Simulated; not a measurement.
**DyTlO2: a trial structure relaxed**

Aim: relax a trial structure of DyTlO2 and see where it ends.

Computed with an electronic-structure code (DFT PBE, scalar-relativistic, plane waves, PAW; 4f electrons in the core of a trivalent norm-conserving potential, unless a step's input says otherwise).

1 further run of the same task is left out (it didn't finish).

### Step 1. The starting structure

The structure is tetragonal, space group P4/mmm (No. 123). Conventional cell: a = 4.326 Å, b = 4.326 Å, c = 3.766 Å, α = 90.00°, β = 90.00°, γ = 90.00°. Dy (site symmetry 4/mmm) has 8 O at 2.87 Å in its first shell of neighbours. Around Tl (site symmetry 4/mmm) lie 4 O at 2.16 Å. O (site symmetry mmm) is surrounded by 2 Tl at 2.16 Å and 4 Dy at 2.87 Å.

As a file:

```cif
data_structure
_symmetry_space_group_name_H-M 'P4/mmm'
_symmetry_Int_Tables_number 123
_cell_length_a 4.3257
_cell_length_b 4.3257
_cell_length_c 3.7661
_cell_angle_alpha 90.000
_cell_angle_beta 90.000
_cell_angle_gamma 90.000
_cell_volume 70.47
loop_
_atom_site_label
_atom_site_type_symbol
_atom_site_symmetry_multiplicity
_atom_site_Wyckoff_symbol
_atom_site_fract_x
_atom_site_fract_y
_atom_site_fract_z
_atom_site_occupancy
Dy1 Dy 1 d 0.50000 0.50000 0.50000 1
Tl1 Tl 1 a 0.00000 0.00000 0.00000 1
O1 O 2 f 0.50000 0.00000 0.00000 1
```

Recipe of the guess: species swapped into a database cell of SrFeO2 (P4/mmm, No. 123), with Dy on the Sr sites and Tl on the Fe sites. Lengths come from tabulated atomic sizes and are only a guess.

### Step 2. Probe: one point on a coarse mesh

Input file input.yaml:

```yaml
crystal:
  lattice:
    - [4.32565887, 0.0, 0.0]
    - [0.0, 4.32565887, 0.0]
    - [0.0, 0.0, 3.76611838]
  atoms:
    - { symbol: Dy, position: [0.5, 0.5, 0.5] }
    - { symbol: Tl, position: [0.0, 0.0, 0.0] }
    - { symbol: O, position: [0.5, 0.0, 0.0] }
    - { symbol: O, position: [0.0, 0.5, 0.0] }
basis:
  ecutwfc: 630
kpoints:
  mp_grid: { grid: [4, 4, 4] }
hamiltonian:
  xc: pbe
  pseudopotentials:
    kind: paw
    paw: { Dy: "pseudopotentials/pbe/nc/lanthanide_3plus/Dy.nc.paw" }
scf:
  occupations: { method: gaussian, width: 0.1 }
  lower_state_search: "off"
output:
  forces: true
  stress: true
  eigenvalues: true
```

Launch:

```sh
> dft run input.yaml --threads 1 --pin off --max-ram 2560MiB --backend cpu --events-out ev --progress --plain --runs-dir out
```

The program printed (excerpt; [...] marks lines left out):

```text
[...]
SCF converged after 10 iterations
Free energy (F): -13759.279966 eV
[...]
E sigma→0 (E₀):  -13759.276069 eV
Entropy (-TS):   -0.007795 eV (-1.949 meV/atom)
Fermi energy:    11.686985 eV
[...]
--- Forces (eV/Å), atoms counted from 1 ---
  atom   1  Dy     0.00000000     0.00000000     0.00000000
  atom   2  Tl    -0.00000000     0.00000000     0.00000000
  atom   3  O      0.00000000     0.00000000     0.00000000
  atom   4  O      0.00000000    -0.00000000     0.00000000
[...]
--- Stress (GPa, compression-positive) ---
        9.718525       0.000000       0.000000
        0.000000       9.718525       0.000000
        0.000000       0.000000     -16.377862
  P = ⅓ Tr σ = 1.0197 GPa (10.197 kbar)
--- Band table (eV; the first three rows and the last of 18) ---
  k-point 0: bands = ["-38.4214", "-14.0380", "-14.0380", "-13.9313", "-8.3815", "-7.8363", "-0.0771", "-0.0434", "-0.0316", "-0.0316", "1.1820", "5.2095", "5.2095", "6.8977", "6.9106", "7.5677", "7.5677", "7.6919", "10.7581", "12.1085", "13.0234", "13.2372"]
[...]
```

It took 7 s on 1 thread of Intel Xeon at 2.50GHz (Skylake/Cascade Lake), shared host; peak memory 0.37 GiB.

From the probe: pressure 1.0 GPa, largest force 0.00 eV/Å, gap on this mesh none (metal). The coarse relaxation is skipped.

### Step 3. Relaxation on the finer mesh

Edit input.yaml of step 2 so:

```diff
@@ -13,3 +13,3 @@
 kpoints:
-  mp_grid: { grid: [4, 4, 4] }
+  mp_grid: { grid: [12, 12, 12] }
 hamiltonian:
@@ -21,3 +21,2 @@
   occupations: { method: gaussian, width: 0.1 }
-  lower_state_search: "off"
 output:
@@ -26 +25,6 @@
   eigenvalues: true
+relax:
+  adjacent_minimum: "off"
+  f_tol: 0.01
+  max_steps: 80
+  cell: { stress_tol: 0.05 }
```

Launch:

```sh
> dft run input.yaml --threads 1 --pin off --max-ram 2560MiB --backend cpu --events-out ev --progress --plain --runs-dir out
```

The program printed:

```text
Warning: RAYON_NUM_THREADS=1 ignored (pool sized by the plan → 1); use --threads N
Dy: read from a norm-conserving record beside PAW files; such a site has no one-centre terms, and under a hybrid no exact exchange with its core (scaled_semilocal), whatever hamiltonian.pseudopotentials.frozen_core_exchange says
Engine: dft, x86_64-unknown-linux-gnu
Pseudopotentials: kind: paw
Pseudopotential: Dy, nc, valence charge 11, recommended cutoff 625.861884 eV (normal), <dir>
Pseudopotential: Tl, paw, valence charge 13, recommended cutoff 420 eV (normal), Tl.paw
Pseudopotential: O, paw, valence charge 6, recommended cutoff 420 eV (normal), O.paw
Functional definition: PBE
  parameter kappa = 0.804
  parameter beta = 0.06672455060314922
  exchange = pbe_x(kappa = kappa, mu = beta*pi^2/3)
  correlation = pbe_c(beta = beta)
Crystal: 4 atoms, lattice volume = 70.469 Å³
Basis set: ecut = 630 eV, 2543 PW (Γ), exchange–correlation on 72×72×64 points (8 copies of the dense FFT grid, shifted against one another)
Bands: 22, of which v1, the nominal top of the filled ones, is band 18 counted from 1 (17 counted from 0)
Symmetry: 16 space group operations
Space group: P4/mmm (ITA 123), of the structure as read, at distance tolerance 4.1e-5 Å
k-points: 196 of 1728
Non-local potential: Dy, projectors of the file, l = 0: 2, l = 1: 2, l = 2: 2, l = 3: 1
Non-local potential: Tl, projectors of the file, l = 0: 2, l = 1: 2, l = 2: 2, l = 3: 1
Non-local potential: O, projectors of the file, l = 0: 2, l = 1: 2, l = 2: 1
PAW form: soft (Blöchl's): semilocal exchange-correlation on the pseudo side does not see the compensation charge
PAW one-centre angular grid: Tl, 590 points (default); XC on 64 Gauss nodes
PAW one-centre angular grid: O, 110 points (default); XC on 64 Gauss nodes
Initial density: superposition of atomic densities (chi_scale 0.1, normalization cell, long waves kept (reshape's long-wave potential 0.00 eV rms))
Initial wavefunctions: pseudopotential atomic-orbital guess
Functional: x = pbe(κ = 0.804, μ = 0.2195149727645171), c = pbe(β = 0.06672455060314922)
SCF iter   1: F=—  HF=-13759.849415 eV  |F-HF|=—  |Δ(HF+E_count)|=         —  Δρ=7.37e-2  dr2=3.17e0  ethr=3.10e-3  ⟨swp⟩=6.1  Hψ=21478  notcnv=0
preconditioner: auto → Kerker (q_TF=auto, 2.439 Å⁻¹)  [metal: Δε(μ)=0.001 eV  Ē_g=10.650 eV  σ=0.100 eV  W_gap=0.01  n_scr=18 (ndim 8)  ℏωp=23.4 eV  f_vac=0.000  D(μ)=1.29/eV (n_scr^D=6)]
SCF iter   2: F=—  HF=-13759.368915 eV  |F-HF|=—  |Δ(HF+E_count)|=   4.81e-1  Δρ=2.70e-2  dr2=5.58e-1  ethr=3.10e-3  ⟨swp⟩=3.0  Hψ=10692  notcnv=0  defer=3
SCF iter   3: F=—  HF=-13759.304241 eV  |F-HF|=—  |Δ(HF+E_count)|=   6.47e-2  Δρ=1.32e-2  dr2=1.39e-1  ethr=1.55e-3  ⟨swp⟩=2.7  Hψ=8503  notcnv=0  defer=3
SCF iter   4: F=—  HF=-13759.284977 eV  |F-HF|=—  |Δ(HF+E_count)|=   1.93e-2  Δρ=2.75e-3  dr2=1.12e-2  ethr=3.85e-4  ⟨swp⟩=2.5  Hψ=8413  notcnv=0  defer=3
SCF iter   5: F=—  HF=-13759.284265 eV  |F-HF|=—  |Δ(HF+E_count)|=   7.12e-4  Δρ=6.79e-4  dr2=7.06e-4  ethr=3.11e-5  ⟨swp⟩=2.4  Hψ=8069  notcnv=0  defer=2
SCF iter   6: F=—  HF=-13759.284181 eV  |F-HF|=—  |Δ(HF+E_count)|=   8.37e-5  Δρ=1.76e-4  dr2=1.57e-5  ethr=1.96e-6  ⟨swp⟩=2.6  Hψ=8161  notcnv=0  defer=2
SCF iter   7: F=—  HF=-13759.284310 eV  |F-HF|=—  |Δ(HF+E_count)|=   1.29e-4  Δρ=5.10e-5  dr2=2.92e-6  ethr=4.37e-8  ⟨swp⟩=2.9  Hψ=8871  notcnv=0  defer=2
SCF iter   8: F=—  HF=-13759.284310 eV  |F-HF|=—  |Δ(HF+E_count)|=   2.58e-7  Δρ=1.47e-5  dr2=2.14e-7  ethr=8.10e-9  ⟨swp⟩=2.9  Hψ=7837  notcnv=0  defer=2
SCF iter   9: F=-13759.284310 eV  HF=-13759.284310 eV  |F-HF|=2.30e-9  |Δ(HF+E_count)|=   2.17e-8  Δρ=3.66e-6  dr2=7.01e-9  ethr=2.78e-10  ⟨swp⟩=9.2  Hψ=22954  notcnv=0
SCF 1 converged in 9 iterations: F = -13759.284310 eV  dr2 = 7.01e-9
relax step   1: F+E_penalty+E_count = -13759.28431016 eV  Δ(F+E_penalty+E_count) = +0.000e0 eV  max|allowed force component| = 1.195e-28 eV/Å  Δτ_max = 0.0000 Å  P = +1.161 GPa  Ω = 70.469 Å³  (9 SCF iters, dr2 threshold 1.00e-7 eV, accepted)
Crystal: 4 atoms, lattice volume = 69.489 Å³
Basis set: ecut = 630 eV, 2491 PW (Γ), exchange–correlation on 72×72×64 points (8 copies of the dense FFT grid, shifted against one another)
Initial density: handed on by an earlier stage of this run
Initial wavefunctions: those handed on with the density
iter 1 solved again at ethr=1.21e-4 eV; its pass at ethr=3.10e-3 eV (dr2=4.37e-2 eV) is discarded
SCF iter   1: F=—  HF=-13759.753207 eV  |F-HF|=—  |Δ(HF+E_count)|=         —  Δρ=7.09e-3  dr2=4.47e-2  ethr=1.21e-4  ⟨swp⟩=2.0  Hψ=33311  notcnv=0
preconditioner: auto → Kerker (q_TF=auto, 2.445 Å⁻¹)  [metal: Δε(μ)=0.004 eV  Ē_g=13.573 eV  σ=0.100 eV  W_gap=0.02  n_scr=18 (ndim 8)  ℏωp=26.0 eV  f_vac=0.000  D(μ)=1.17/eV (n_scr^D=4)]
SCF iter   2: F=—  HF=-13759.746986 eV  |F-HF|=—  |Δ(HF+E_count)|=   6.22e-3  Δρ=3.68e-3  dr2=1.56e-2  ethr=1.21e-4  ⟨swp⟩=2.1  Hψ=5175  notcnv=0
SCF iter   3: F=—  HF=-13759.744489 eV  |F-HF|=—  |Δ(HF+E_count)|=   2.50e-3  Δρ=2.15e-3  dr2=4.92e-3  ethr=4.33e-5  ⟨swp⟩=2.4  Hψ=6700  notcnv=0
SCF iter   4: F=—  HF=-13759.743583 eV  |F-HF|=—  |Δ(HF+E_count)|=   9.06e-4  Δρ=5.89e-4  dr2=2.28e-4  ethr=1.37e-5  ⟨swp⟩=2.7  Hψ=7573  notcnv=0
SCF iter   5: F=—  HF=-13759.743692 eV  |F-HF|=—  |Δ(HF+E_count)|=   1.08e-4  Δρ=2.78e-4  dr2=5.21e-5  ethr=6.32e-7  ⟨swp⟩=2.9  Hψ=8282  notcnv=0
SCF iter   6: F=—  HF=-13759.743685 eV  |F-HF|=—  |Δ(HF+E_count)|=   6.12e-6  Δρ=9.78e-5  dr2=5.76e-6  ethr=1.45e-7  ⟨swp⟩=2.9  Hψ=8087  notcnv=0
SCF iter   7: F=-13759.743685 eV  HF=-13759.743685 eV  |F-HF|=2.05e-8  |Δ(HF+E_count)|=   3.98e-7  Δρ=1.69e-5  dr2=2.34e-7  ethr=1.11e-9  ⟨swp⟩=7.5  Hψ=28723  notcnv=0
SCF 2 converged in 7 iterations: F = -13759.743685 eV  dr2 = 2.34e-7
relax step   2: F+E_penalty+E_count = -13759.74368502 eV  Δ(F+E_penalty+E_count) = -4.594e-1 eV  max|allowed force component| = 9.072e-30 eV/Å  Δτ_max = 0.0000 Å  P = -0.604 GPa  Ω = 69.489 Å³  energy of the carried Pulay correction = +3.044e-4 eV  (7 SCF iters, dr2 threshold 4.00e-7 eV, accepted)
Crystal: 4 atoms, lattice volume = 67.614 Å³
Basis set: ecut = 630 eV, 2425 PW (Γ), exchange–correlation on 72×72×64 points (8 copies of the dense FFT grid, shifted against one another)
iter 1 solved again at ethr=1.75e-4 eV; its pass at ethr=3.10e-3 eV (dr2=6.31e-2 eV) is discarded
SCF iter   1: F=—  HF=-13760.093225 eV  |F-HF|=—  |Δ(HF+E_count)|=         —  Δρ=7.90e-3  dr2=6.53e-2  ethr=1.75e-4  ⟨swp⟩=2.0  Hψ=33091  notcnv=0
preconditioner: auto → Kerker (q_TF=auto, 2.456 Å⁻¹)  [metal: Δε(μ)=0.005 eV  Ē_g=13.600 eV  σ=0.100 eV  W_gap=0.03  n_scr=18 (ndim 8)  ℏωp=26.3 eV  f_vac=0.000  D(μ)=1.67/eV (n_scr^D=10)]
SCF iter   2: F=—  HF=-13760.084344 eV  |F-HF|=—  |Δ(HF+E_count)|=   8.88e-3  Δρ=3.45e-3  dr2=1.44e-2  ethr=1.75e-4  ⟨swp⟩=1.4  Hψ=4561  notcnv=0
SCF iter   3: F=—  HF=-13760.082673 eV  |F-HF|=—  |Δ(HF+E_count)|=   1.67e-3  Δρ=1.43e-3  dr2=1.91e-3  ethr=4.01e-5  ⟨swp⟩=2.3  Hψ=6154  notcnv=0
SCF iter   4: F=—  HF=-13760.082726 eV  |F-HF|=—  |Δ(HF+E_count)|=   5.30e-5  Δρ=1.62e-3  dr2=1.46e-3  ethr=5.30e-6  ⟨swp⟩=3.0  Hψ=8856  notcnv=0
SCF iter   5: F=—  HF=-13760.082478 eV  |F-HF|=—  |Δ(HF+E_count)|=   2.48e-4  Δρ=4.12e-4  dr2=1.00e-4  ethr=4.07e-6  ⟨swp⟩=2.3  Hψ=6459  notcnv=0
SCF iter   6: F=—  HF=-13760.082534 eV  |F-HF|=—  |Δ(HF+E_count)|=   5.64e-5  Δρ=1.40e-4  dr2=1.09e-5  ethr=2.78e-7  ⟨swp⟩=2.2  Hψ=7050  notcnv=0
SCF iter   7: F=-13760.082533 eV  HF=-13760.082533 eV  |F-HF|=2.41e-7  |Δ(HF+E_count)|=   1.17e-6  Δρ=2.67e-5  dr2=3.98e-7  ethr=1.11e-9  ⟨swp⟩=8.0  Hψ=29087  notcnv=0
the search or the solves at the SCF's close seem to have found levels that the self-consistency loop had missed (the run counts 1). By its estimate they hold under 1e-12 electrons; where the run keeps them, the occupations were computed again with them
SCF 3 converged in 7 iterations: F = -13760.082533 eV  dr2 = 3.98e-7
relax step   3: F+E_penalty+E_count = -13760.08253280 eV  Δ(F+E_penalty+E_count) = -3.388e-1 eV  max|allowed force component| = 1.203e-28 eV/Å  Δτ_max = 0.0000 Å  P = -0.825 GPa  Ω = 67.614 Å³  energy of the carried Pulay correction = +9.312e-4 eV  (7 SCF iters, dr2 threshold 4.00e-7 eV, accepted)
[... 13 lines left out ...]
relax step   4: F+E_penalty+E_count = -13760.29847096 eV  Δ(F+E_penalty+E_count) = -2.159e-1 eV  max|allowed force component| = 1.287e-29 eV/Å  Δτ_max = 0.0000 Å  P = -1.435 GPa  Ω = 66.072 Å³  energy of the carried Pulay correction = +1.453e-3 eV  (8 SCF iters, dr2 threshold 4.00e-7 eV, accepted)
[... 12 lines left out ...]
relax step   5: F+E_penalty+E_count = -13760.31894481 eV  Δ(F+E_penalty+E_count) = -2.047e-2 eV  max|allowed force component| = 1.795e-29 eV/Å  Δτ_max = 0.0000 Å  P = +0.638 GPa  Ω = 63.577 Å³  energy of the carried Pulay correction = +2.356e-3 eV  (7 SCF iters, dr2 threshold 4.00e-7 eV, accepted)
[... 12 lines left out ...]
relax step   6: F+E_penalty+E_count = -13760.32737613 eV  Δ(F+E_penalty+E_count) = -8.431e-3 eV  max|allowed force component| = 1.735e-29 eV/Å  Δτ_max = 0.0000 Å  P = +0.080 GPa  Ω = 64.275 Å³  energy of the carried Pulay correction = +2.100e-3 eV  (7 SCF iters, dr2 threshold 4.00e-7 eV, accepted)
[... 12 lines left out ...]
relax step   7: F+E_penalty+E_count = -13760.32740809 eV  Δ(F+E_penalty+E_count) = -3.196e-5 eV  max|allowed force component| = 5.700e-29 eV/Å  Δτ_max = 0.0000 Å  P = +0.002 GPa  Ω = 64.356 Å³  energy of the carried Pulay correction = +2.071e-3 eV  (6 SCF iters, dr2 threshold 1.31e-7 eV, accepted)
[... 11 lines left out ...]
relax step   8: F+E_penalty+E_count = -13760.32920559 eV  Δ(F+E_penalty+E_count) = -1.797e-3 eV  max|allowed force component| = 3.826e-29 eV/Å  Δτ_max = 0.0000 Å  P = +0.044 GPa  Ω = 64.356 Å³  stress off target by 8.49e-2 GPa  SCF on the basis re-selected at this cell (its energy is not comparable with the rows above)  (6 SCF iters)
[... 13 lines left out ...]
relax step   9: F+E_penalty+E_count = -13760.32920737 eV  Δ(F+E_penalty+E_count) = -1.781e-6 eV  max|allowed force component| = 8.677e-30 eV/Å  Δτ_max = 0.0000 Å  P = -0.011 GPa  Ω = 64.381 Å³  energy of the carried Pulay correction = -8.926e-6 eV  (6 SCF iters, dr2 threshold 1.80e-8 eV, accepted)
iter 1 solved again at ethr=1.30e-7 eV; its pass at ethr=3.10e-3 eV (dr2=4.69e-5 eV) is discarded
SCF iter   1: F=—  HF=-13760.329205 eV  |F-HF|=—  |Δ(HF+E_count)|=         —  Δρ=2.34e-6  dr2=1.33e-9  ethr=1.30e-7  ⟨swp⟩=5.1  Hψ=38729  notcnv=0
eigensolver tolerance schedule: the retry pair's looser diagonalisation over-reported the residual by 35392.20 of it (diagonalisation noise at an unbounded share of the residual, at the tolerance the schedule requests for it); recorded, not acted on — ethr = c·dr2/N_el stays at c = 1.0e-1
SCF iter   2: F=—  HF=-13760.329216 eV  |F-HF|=—  |Δ(HF+E_count)|=   1.15e-5  Δρ=1.48e-6  dr2=7.48e-10  ethr=3.68e-12  ⟨swp⟩=5.2  Hψ=15690  notcnv=0
SCF iter   3: F=—  HF=-13760.329216 eV  |F-HF|=—  |Δ(HF+E_count)|=  6.00e-11  Δρ=9.84e-7  dr2=2.61e-10  ethr=2.08e-12  ⟨swp⟩=1.5  Hψ=4702  notcnv=0
iter 4 did not close the SCF: its close was put off for the readings that it lacked (scf_convergence_deferred on its scf_iter line)
SCF iter   4: F=-13760.329216 eV  HF=-13760.329216 eV  |F-HF|=1.82e-12  |Δ(HF+E_count)|=  1.42e-10  Δρ=1.72e-7  dr2=5.99e-12  ethr=1.00e-12  ⟨swp⟩=2.8  Hψ=6978  notcnv=0
iter 5 did not close the SCF: its close was put off for the readings that it lacked (scf_convergence_deferred on its scf_iter line)
SCF iter   5: F=-13760.329216 eV  HF=-13760.329216 eV  |F-HF|=1.82e-12  |Δ(HF+E_count)|=  7.28e-12  Δρ=4.58e-8  dr2=9.91e-13  ethr=1.00e-12  ⟨swp⟩=1.3  Hψ=4508  notcnv=0
iter 6 did not close the SCF: its close was put off for the readings that it lacked (scf_convergence_deferred on its scf_iter line)
SCF iter   6: F=-13760.329216 eV  HF=-13760.329216 eV  |F-HF|=7.28e-12  |Δ(HF+E_count)|=  3.64e-12  Δρ=1.68e-8  dr2=8.44e-14  ethr=1.00e-12  ⟨swp⟩=1.7  Hψ=4996  notcnv=0
iter 7 did not close the SCF: its close was put off for the readings that it lacked (scf_convergence_deferred on its scf_iter line)
SCF iter   7: F=-13760.329216 eV  HF=-13760.329216 eV  |F-HF|=3.64e-12  |Δ(HF+E_count)|=  1.82e-12  Δρ=8.28e-9  dr2=1.98e-14  ethr=1.00e-12  ⟨swp⟩=1.6  Hψ=4909  notcnv=0
SCF iter   8: F=-13760.329216 eV  HF=-13760.329216 eV  |F-HF|=3.64e-12  |Δ(HF+E_count)|=  5.46e-12  Δρ=6.71e-9  dr2=2.28e-14  ethr=1.00e-12  ⟨swp⟩=4.1  Hψ=16409  notcnv=0
SCF 10 converged in 8 iterations: F = -13760.329216 eV  dr2 = 2.28e-14
relax step  10: F+E_penalty+E_count = -13760.32921629 eV  Δ(F+E_penalty+E_count) = -8.913e-6 eV  max|allowed force component| = 8.480e-30 eV/Å  Δτ_max = 0.0000 Å  P = -0.011 GPa  Ω = 64.381 Å³  stress off target by 1.47e-2 GPa  SCF on the basis re-selected at this cell (its energy is not comparable with the rows above)  (8 SCF iters)
basis re-selected at this cell: Δ(F+E_penalty+E_count) = -8.913e-6 eV, ΔP = +0.000 GPa vs the last step (what re-selecting the basis moved, of the pressure what is left beyond the Pulay correction that the steps carried, after the strain that the cell walked since its last selection, with what the two solves' SCF thresholds leave and, on support functions, any second-order correction that the steps lacked; it is no measure of the basis error at this ecutwfc). This SCF's stress stands 1.47e-2 GPa from its target on what of the cell is left free (relax.cell.stress_tol is 5.00e-2 GPa) and its largest allowed force component is 8.48e-30 eV/Å (relax.f_tol is 1.00e-2 eV/Å): within both
SCF converged after 8 iterations
Free energy (F): -13760.329216 eV
Harris-Foulkes:  -13760.329216 eV  (|F-HF|=3.64e-12)
Internal energy: -13760.319855 eV  (E = F + TS)
E sigma→0 (E₀):  -13760.324535 eV
Entropy (-TS):   -0.009362 eV (-2.340 meV/atom)
Fermi energy:    12.188938 eV
--- Per-component energies (eV) ---
  E_band       = -51.400870
  E_kinetic    = 970.967852
  E_local      = -1863.971070  (includes V_loc(G=0)·N_el)
  E_nonlocal   = 438.423607
  E_hartree    = 641.747906
  E_xc         = -674.866801
  E_vxc        = -530.189274  (∫ρ·V_xc dr)
  E_paw        = -10484.021838  (= ΣΔE_a)
  E_vpaw       = -350.128833  (= ΣTr[D̂ρ^β])
  E_aug_tail   = 0.001032  (compensation charges beyond the density's cutoff)
  E_ewald      = -2788.600542
  E_smearing   = -0.009362  (= −TS)
  E_closure    = 0.000000  (closes the sum)
  Σ components = -13760.329216   (vs F -13760.329216, Δ=0.00e0)
--- Forces (eV/Å), atoms counted from 1 ---
  atom   1  Dy     0.00000000     0.00000000     0.00000000
  atom   2  Tl    -0.00000000    -0.00000000     0.00000000
  atom   3  O      0.00000000     0.00000000     0.00000000
  atom   4  O      0.00000000    -0.00000000     0.00000000
  max |Σ_I F_I| component: 1.66e-29 eV/Å
--- Stress (GPa, compression-positive) ---
       -0.014679       0.000000       0.000000
        0.000000      -0.014679       0.000000
        0.000000       0.000000      -0.002536
  P = ⅓ Tr σ = -0.0106 GPa (-0.106 kbar)
--- Band table (eV; the first three rows and the last of 196) ---
  k-point 0: bands = ["-36.7846", "-12.4928", "-12.4928", "-11.9081", "-6.9044", "-6.4604", "0.3212", "0.8824", "1.1241", "1.1241", "1.7910", "6.5047", "6.5047", "6.9846", "8.5878", "8.5878", "9.2392", "9.6051", "10.7467", "13.8950", "14.5845", "15.5542"]
  k-point 1: bands = ["-36.7790", "-12.4837", "-12.4837", "-11.9913", "-6.8681", "-6.4437", "0.4033", "0.8879", "1.0913", "1.0913", "1.7935", "6.5114", "6.5114", "6.9826", "8.5514", "8.5514", "9.1253", "9.3992", "11.0648", "13.9358", "14.7934", "15.7271"]
  k-point 2: bands = ["-36.7635", "-12.4588", "-12.4588", "-12.2112", "-6.7720", "-6.3973", "0.6331", "0.9031", "1.0037", "1.0037", "1.8003", "6.5176", "6.5176", "6.9305", "8.4621", "8.4621", "8.9033", "8.9278", "11.9824", "14.0516", "15.2978", "16.1267"]
  k-point 195: bands = ["-36.6987", "-12.9635", "-12.3832", "-12.3832", "-6.1268", "-6.1268", "0.3781", "0.5744", "0.5744", "0.8192", "0.8603", "5.2254", "8.0906", "8.1561", "8.1561", "9.0850", "10.1148", "10.4670", "13.0468", "13.0468", "15.0273", "15.2774"]
--- Relaxed structure (8 steps of the walk, 8 accepted, 2 SCFs on fresh bases) ---
  F+E_penalty+E_count = -13760.32921629 eV   max|allowed force component| = 8.480e-30 eV/Å   (the final SCF, on the basis selected at the relaxed cell)
  cell:  # Å, volume = 64.3808 Å³
    - [4.5431732438013634, 3.939338416856494e-35, 0.0]
    - [3.939338416856494e-35, 4.5431732438013634, 0.0]
    - [0.0, 0.0, 3.1191584637708254]
  atoms:
    - { symbol: Dy, position: [0.5, 0.5, 0.5] }
    - { symbol: Tl, position: [3.0088071767675866e-35, -2.6522722222951266e-35, 0.0] }
    - { symbol: O, position: [0.5, 1.0113418342718795e-34, 0.0] }
    - { symbol: O, position: [-5.000185337113763e-34, 0.5, 0.0] }
```

It took 12 min on 1 thread of Intel Xeon at 2.50GHz (Skylake/Cascade Lake), shared host; peak memory 0.7 GiB.

Step by step:

```csv
step,energy from step 1 (eV/cell),largest force component (eV/Å),pressure (GPa),volume (Å³)
1,0.0000,0.0000,1.16,70.47
2,-0.4594,0.0000,-0.60,69.49
3,-0.7982,0.0000,-0.83,67.61
4,-1.0142,0.0000,-1.43,66.07
5,-1.0346,0.0000,0.64,63.58
6,-1.0431,0.0000,0.08,64.27
7,-1.0431,0.0000,0.00,64.36
8,-1.0449,0.0000,0.04,64.36
9,-1.0449,0.0000,-0.01,64.38
10,-1.0449,0.0000,-0.01,64.38
```

Step 1 is the start. Steps 8, 10 each repeat the geometry before them on a plane-wave basis chosen anew, so the energy can jump there without any move.

|  | before | after | change |
| --- | --- | --- | --- |
| a (Å) | 4.326 | 4.543 | +5.0 % |
| b (Å) | 4.326 | 4.543 | +5.0 % |
| c (Å) | 3.766 | 3.119 | -17.2 % |
| volume (Å³/atom) | 17.62 | 16.10 | -8.6 % |
| shortest distance (Å) | 2.163 | 2.272 | +5.0 % |
| space group (0.01 Å) | P4/mmm | P4/mmm | same |

The run keeps the 16 symmetry operations of the start, so it could not have lowered the symmetry.

[end of part 1 of 2]
